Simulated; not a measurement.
# CH₄ClSi₂+: an energy map over bond length C2–Si3 and dihedral Si1–C2–Si3–Cl4

A grid of runs gives the map.

Program: an electronic-structure code. Level of theory: RHF/def2-TZVP. These are calculated values, not measurements.

**1. Starting geometry**

8 atoms, charge 1, spin multiplicity 1.

Atoms are counted from 1 here; the program's logs count them from 0.

Bond lengths: Si1–C2 1.759 Å, Si1–H5 1.489 Å, Si1–H7 1.491 Å, C2–Si3 1.762 Å, C2–H6 1.106 Å, Si3–Cl4 2.007 Å, Si3–H8 1.488 Å. Angles: C2–Si1–H5 121.3°, C2–Si1–H7 119.9°, H5–Si1–H7 118.8°, Si1–C2–Si3 122.7°, Si1–C2–H6 118.9°, Si3–C2–H6 118.4°, C2–Si3–Cl4 122.4°, C2–Si3–H8 122.7°, Cl4–Si3–H8 114.9°.

As a file:

```xyz
8
CH4ClSi2
Si    0.5500    1.3983   -0.6167
C    -0.5105    0.0098   -0.4110
Si   -0.2060   -1.2535    0.7790
Cl   -1.4226   -2.8333    1.0065
H     0.2630    2.4480   -1.6338
H    -1.4070   -0.0770   -1.0526
H     1.7639    1.5402    0.2378
H     0.9693   -1.2325    1.6907
```

This geometry comes from a loose relaxation at PBE in a small basis, which is not shown.

**2. Geometry optimisation**

input.yaml reads:

```yaml
crystal:
  periodic: [false, false, false]
  atoms:
    - { symbol: Si, position_ang: [0.550002, 1.39831, -0.616709] }
    - { symbol: C, position_ang: [-0.510509, 0.009755, -0.410977] }
    - { symbol: Si, position_ang: [-0.206013, -1.253472, 0.779042] }
    - { symbol: Cl, position_ang: [-1.422617, -2.833275, 1.006523] }
    - { symbol: H, position_ang: [0.262971, 2.447956, -1.633789] }
    - { symbol: H, position_ang: [-1.407022, -0.07696, -1.052631] }
    - { symbol: H, position_ang: [1.763939, 1.540194, 0.237806] }
    - { symbol: H, position_ang: [0.969259, -1.232499, 1.690715] }
total_charge: 1
basis:
  gaussian: { orbitals: def2-TZVP }
hamiltonian:
  xc: hf
output:
  forces: true
relax:
  f_tol: 0.003
  max_steps: 120
```

Started as:

```
$ dft run input.yaml --threads 1 --pin off --max-ram 2560MiB --backend cpu --events-out ev --progress --plain --runs-dir out
```

What it wrote, cut to the lines that bear on the results:

```text
Warning: RAYON_NUM_THREADS=1 ignored (pool sized by the plan → 1); use --threads N
[...]
Functional definition: HF
[...]
1347 factors; their error is unknown
[...]
mean field -29316.45694839 eV, -1077.3599214452 hartree, gradient 1.7e-5 eV, S^2 0.000000; 0 other end points of the search recorded, 0 dependent functions left out
[...]
reference -29316.45694839 eV, -1077.3599214452 hartree; 27, 27 occupied and 139, 139 virtual orbitals, 1347 factors
relax step   1: F+E_penalty+E_count = -29316.45694839 eV  Δ(F+E_penalty+E_count) = +0.000e0 eV  max|allowed force component| = 7.952e-1 eV/Å  Δτ_max = 0.0000 Å  (34 SCF iters, accepted)
[...]
relax step   6: F+E_penalty+E_count = -29316.55245380 eV  Δ(F+E_penalty+E_count) = -2.613e-5 eV  max|allowed force component| = 3.226e-3 eV/Å  Δτ_max = 0.0020 Å  (32 SCF iters, accepted)
[...]
relax step   7: F+E_penalty+E_count = -29316.55245495 eV  Δ(F+E_penalty+E_count) = -1.154e-6 eV  max|allowed force component| = 2.118e-4 eV/Å  Δτ_max = 0.0006 Å  (32 SCF iters, accepted)
1347 factors; their error is unknown
[...]
mean field -29316.55245495 eV, -1077.3634312465 hartree, gradient 8.6e-6 eV, S^2 0.000000; 1 other end points of the search recorded, 0 dependent functions left out
[...]
reference -29316.55245495 eV, -1077.3634312465 hartree; 27, 27 occupied and 139, 139 virtual orbitals, 1347 factors
Total energy: -29316.55245495 eV, -1077.3634312465 hartree
Atom 0 at     0.537279     1.372455    -0.607230 Å, force    -0.000018     0.000212    -0.000066 eV/Å
Atom 1 at    -0.502610     0.006510    -0.401955 Å, force     0.000081    -0.000166     0.000181 eV/Å
Atom 2 at    -0.209977    -1.237366     0.764222 Å, force    -0.000192    -0.000171    -0.000071 eV/Å
Atom 3 at    -1.394683    -2.795582     0.999686 Å, force    -0.000006     0.000116    -0.000089 eV/Å
Atom 4 at     0.273579     2.410088    -1.595462 Å, force    -0.000054    -0.000062    -0.000042 eV/Å
Atom 5 at    -1.374777    -0.073280    -1.030944 Å, force     0.000077     0.000005     0.000065 eV/Å
Atom 6 at     1.730858     1.529540     0.217579 Å, force     0.000059     0.000015    -0.000002 eV/Å
Atom 7 at     0.940340    -1.212355     1.654083 Å, force     0.000051     0.000052     0.000025 eV/Å
Dipole moment:     0.546935     0.824715    -0.187882 e Å
```

Run time: 30 s. Hardware: 1 thread of Arm Neoverse V2, shared host; peak memory 0.38 GiB.

The steps of the relaxation:

```csv
step,energy from step 1 (eV),largest force component (eV/Å)
1,0.0000,0.7952
2,-0.0882,0.3876
3,-0.0953,0.0584
4,-0.0950,0.0531
5,-0.0955,0.0170
6,-0.0955,0.0032
7,-0.0955,0.0002
```

Bonds that changed most:

```csv
bond,before (Å),after (Å),change (Å)
Si3–Cl4,2.007,1.972,-0.035
Si3–H8,1.488,1.455,-0.033
Si1–H5,1.489,1.457,-0.033
C2–Si3,1.762,1.730,-0.032
Si1–H7,1.491,1.459,-0.032
Si1–C2,1.759,1.729,-0.030
C2–H6,1.106,1.078,-0.028
```

**3. Plan of the scan**

The axes are (1) bond length C2–Si3: 11 values from 1.522 to 2.162 Å; (2) dihedral Si1–C2–Si3–Cl4: 12 values from −180 to 150 °, periodic.

Nothing else is relaxed (all other coordinates rigid). Energies count from the relaxed molecule at the same level. Points are written as (first, second).

Of the runs on the grid, 2 are shown in the steps below; the others differ only in the two coordinates.

**4. The run at (1.714 Å, −180°)**

input.yaml reads:

```yaml
crystal:
  periodic: [false, false, false]
  atoms:
    - { symbol: Si, position_ang: [0.537279, 1.372455, -0.60723] }
    - { symbol: C, position_ang: [-0.50261, 0.00651, -0.401955] }
    - { symbol: Si, position_ang: [-0.21268, -1.225876, 0.75345] }
    - { symbol: Cl, position_ang: [-1.397363, -2.784114, 0.988885] }
    - { symbol: H, position_ang: [0.273579, 2.410088, -1.595462] }
    - { symbol: H, position_ang: [-1.374777, -0.07328, -1.030944] }
    - { symbol: H, position_ang: [1.730858, 1.52954, 0.217579] }
    - { symbol: H, position_ang: [0.93762, -1.200849, 1.643332] }
total_charge: 1
basis:
  gaussian: { orbitals: def2-TZVP }
hamiltonian:
  xc: hf
output:
  forces: true
```

Started as:

```
$ dft run input.yaml --threads 1 --pin off --max-ram 2560MiB --backend cpu --events-out ev --progress --plain --runs-dir out
```

What it wrote, cut to the lines that bear on the results:

```text
Warning: RAYON_NUM_THREADS=1 ignored (pool sized by the plan → 1); use --threads N
[...]
[... 1 set-up line as earlier in the session ...]
[...]
1347 factors; their error is unknown
[...]
mean field -29316.54826437 eV, -1077.3632772454 hartree, gradient 1.6e-5 eV, S^2 0.000000; 0 other end points of the search recorded, 0 dependent functions left out
[...]
reference -29316.54826437 eV, -1077.3632772454 hartree; 27, 27 occupied and 139, 139 virtual orbitals, 1347 factors
Total energy: -29316.54826437 eV, -1077.3632772454 hartree
Atom 0 at     0.537279     1.372455    -0.607230 Å, force     0.000656     0.021702    -0.015671 eV/Å
Atom 1 at    -0.502610     0.006510    -0.401955 Å, force    -0.091417     0.342652    -0.329763 eV/Å
Atom 2 at    -0.212680    -1.225876     0.753450 Å, force     0.094708    -0.360796     0.345965 eV/Å
Atom 3 at    -1.397363    -2.784114     0.988885 Å, force    -0.007166    -0.016444     0.006718 eV/Å
Atom 4 at     0.273579     2.410088    -1.595462 Å, force     0.001894     0.000672     0.000940 eV/Å
Atom 5 at    -1.374777    -0.073280    -1.030944 Å, force     0.002023     0.019092    -0.012775 eV/Å
Atom 6 at     1.730858     1.529540     0.217579 Å, force    -0.001389    -0.001289    -0.000167 eV/Å
Atom 7 at     0.937620    -1.200849     1.643332 Å, force     0.000690    -0.005588     0.004753 eV/Å
Dipole moment:     0.549981     0.839427    -0.196515 e Å
```

Run time: 3.7 s. Hardware: 1 thread of Arm Neoverse V2, shared host; peak memory 0.35 GiB.

That is 0.40 kJ/mol from the zero.

**5. Point (2.034 Å, 0°)**

input.yaml reads:

```yaml
crystal:
  periodic: [false, false, false]
  atoms:
    - { symbol: Si, position_ang: [0.537279, 1.372455, -0.60723] }
    - { symbol: C, position_ang: [-0.50261, 0.00651, -0.401955] }
    - { symbol: Si, position_ang: [-0.158551, -1.45596, 0.969161] }
    - { symbol: Cl, position_ang: [1.391068, -1.448924, 2.188031] }
    - { symbol: H, position_ang: [0.273579, 2.410088, -1.595462] }
    - { symbol: H, position_ang: [-1.374777, -0.07328, -1.030944] }
    - { symbol: H, position_ang: [1.730858, 1.52954, 0.217579] }
    - { symbol: H, position_ang: [-1.04617, -2.597543, 1.126089] }
total_charge: 1
basis:
  gaussian: { orbitals: def2-TZVP }
hamiltonian:
  xc: hf
output:
  forces: true
```

Started as:

```
$ dft run input.yaml --threads 1 --pin off --max-ram 2560MiB --backend cpu --events-out ev --progress --plain --runs-dir out
```

What it wrote, cut to the lines that bear on the results:

```text
Warning: RAYON_NUM_THREADS=1 ignored (pool sized by the plan → 1); use --threads N
[...]
[... 1 set-up line as earlier in the session ...]
[...]
1347 factors; their error is unknown
[...]
mean field -29315.58861174 eV, -1077.3280106620 hartree, gradient 8.9e-6 eV, S^2 0.000000; 0 other end points of the search recorded, 0 dependent functions left out
[...]
reference -29315.58861174 eV, -1077.3280106620 hartree; 27, 27 occupied and 139, 139 virtual orbitals, 1347 factors
Total energy: -29315.58861174 eV, -1077.3280106620 hartree
Atom 0 at     0.537279     1.372455    -0.607230 Å, force    -0.024072    -0.392085     0.275814 eV/Å
Atom 1 at    -0.502610     0.006510    -0.401955 Å, force     1.122894    -2.592224     2.835604 eV/Å
Atom 2 at    -0.158551    -1.455960     0.969161 Å, force    -0.922985     3.334431    -3.235573 eV/Å
Atom 3 at     1.391068    -1.448924     2.188031 Å, force    -0.077928     0.068599    -0.113137 eV/Å
Atom 4 at     0.273579     2.410088    -1.595462 Å, force    -0.047863    -0.015671    -0.026080 eV/Å
Atom 5 at    -1.374777    -0.073280    -1.030944 Å, force    -0.062696    -0.445180     0.285085 eV/Å
Atom 6 at     1.730858     1.529540     0.217579 Å, force     0.005983     0.032214    -0.019524 eV/Å
Atom 7 at    -1.046170    -2.597543     1.126089 Å, force     0.006668     0.009916    -0.002190 eV/Å
Dipole moment:    -0.255205     0.128636    -0.298302 e Å
```

Wall time 3.8 s (1 thread of Arm Neoverse V2, shared host); peak memory 0.35 GiB.

That is 93 kJ/mol from the zero.

**6. Energy over the grid**

77 points were computed, 55 more follow by symmetry. Energies in kJ/mol, from the relaxed molecule at the same level:

| dihedral Si1–C2–Si3–Cl4 (°) ↓, bond length C2–Si3 (Å) → | 1.522 | 1.586 | 1.650 | 1.714 | 1.778 | 1.842 | 1.906 | 1.970 | 2.034 | 2.098 | 2.162 |
| --- | --- | --- | --- | --- | --- | --- | --- | --- | --- | --- | --- |
| 150 | 111 | 57 | 27 | 15 | 17 | 29 | 48 | 73 | 101 | 131 | 163 |
| 120 | 150 | 94 | 62 | 48 | 47 | 57 | 74 | 96 | 121 | 149 | 178 |
| 90 | 172 | 115 | 82 | 66 | 64 | 72 | 88 | 108 | 132 | 159 | 187 |
| 60 | 150 | 94 | 62 | 48 | 47 | 57 | 74 | 96 | 121 | 149 | 178 |
| 30 | 113 | 59 | 29 | 17 | 18 | 30 | 49 | 74 | 102 | 132 | 163 |
| 0 | 98 | 44 | 15 | 3 | 6 | 19 | 39 | 64 | 93 | 124 | 156 |
| −30 | 113 | 59 | 29 | 17 | 18 | 30 | 49 | 74 | 102 | 132 | 163 |
| −60 | 150 | 94 | 62 | 48 | 47 | 57 | 74 | 96 | 121 | 149 | 178 |
| −90 | 172 | 115 | 82 | 66 | 64 | 72 | 88 | 108 | 132 | 159 | 187 |
| −120 | 150 | 94 | 62 | 48 | 47 | 57 | 74 | 96 | 121 | 149 | 178 |
| −150 | 111 | 57 | 27 | 15 | 17 | 29 | 48 | 73 | 101 | 131 | 163 |
| −180 | 94 | 40 | 11 | 0 | 3 | 16 | 37 | 62 | 91 | 123 | 155 |

On the same grid, largest force on an atom (eV/Å):

```
dihedral Si1–C2–Si3–Cl4 (°) ↓, bond length C2–Si3 (Å) →  1.522  1.586  1.650  1.714  1.778  1.842  1.906  1.970  2.034  2.098  2.162
                                                    150   10.7    6.3    3.1    0.7    1.2    2.5    3.5    4.1    4.6    4.8    4.9
                                                    120   10.9    6.6    3.5    1.3    1.0    2.3    3.2    3.8    4.3    4.5    4.7
                                                     90   11.1    6.9    3.8    1.7    1.0    2.1    3.1    3.7    4.1    4.4    4.5
                                                     60   10.9    6.7    3.5    1.4    1.1    2.3    3.2    3.9    4.3    4.5    4.7
                                                     30   10.6    6.3    3.1    0.9    1.4    2.6    3.6    4.2    4.6    4.8    5.0
                                                      0   10.5    6.1    2.9    0.7    1.5    2.8    3.7    4.3    4.7    5.0    5.1
                                                    −30   10.6    6.3    3.1    0.9    1.4    2.6    3.6    4.2    4.6    4.8    5.0
                                                    −60   10.9    6.7    3.5    1.4    1.1    2.3    3.2    3.9    4.3    4.5    4.7
                                                    −90   11.1    6.9    3.8    1.7    1.0    2.1    3.1    3.7    4.1    4.4    4.5
                                                   −120   10.9    6.6    3.5    1.3    1.0    2.3    3.2    3.8    4.3    4.5    4.7
                                                   −150   10.7    6.3    3.1    0.7    1.2    2.5    3.5    4.1    4.6    4.8    4.9
                                                   −180   10.6    6.3    3.0    0.5    1.3    2.6    3.6    4.2    4.7    4.9    5.0
```

Energy (kJ/mol) at eleven even steps along the easiest path on the interpolated surface, from its minimum near (1.714 Å, −180°): 0, 5, 20, 35, 55, 64, 59, 41, 25, 10, 3.

**7. Summary of results**

```
                       quantity                                                                        value
                   lowest point                                                (1.714 Å, −180°), 0.40 kJ/mol
         highest computed point                                 (2.162 Å, −90°), 186 kJ/mol above the lowest
largest force on an atom (eV/Å)  0.5 at (1.714 Å, −180°) to 11.1 at (1.522 Å, −90°); 0.5 at the lowest point
        time for the whole task                                               7 min on 1 thread, shared host
```

What this shows: The lowest computed point is at (1.714 Å, −180°), 0.40 kJ/mol from the relaxed molecule at the same level. The grid is coarse, so the true minimum lies between grid points and may sit elsewhere than the lowest one. A higher local minimum lies near (1.714 Å, 0°) (3.0 kJ/mol above the lowest at that grid point). The highest computed point, (2.162 Å, −90°), lies 186 kJ/mol above the lowest. On the interpolated surface the easiest way out of the lowest well to the well at (1.714 Å, 0°) passes a barrier of about 64 kJ/mol. Round the minimum the two coordinates are nearly uncoupled.
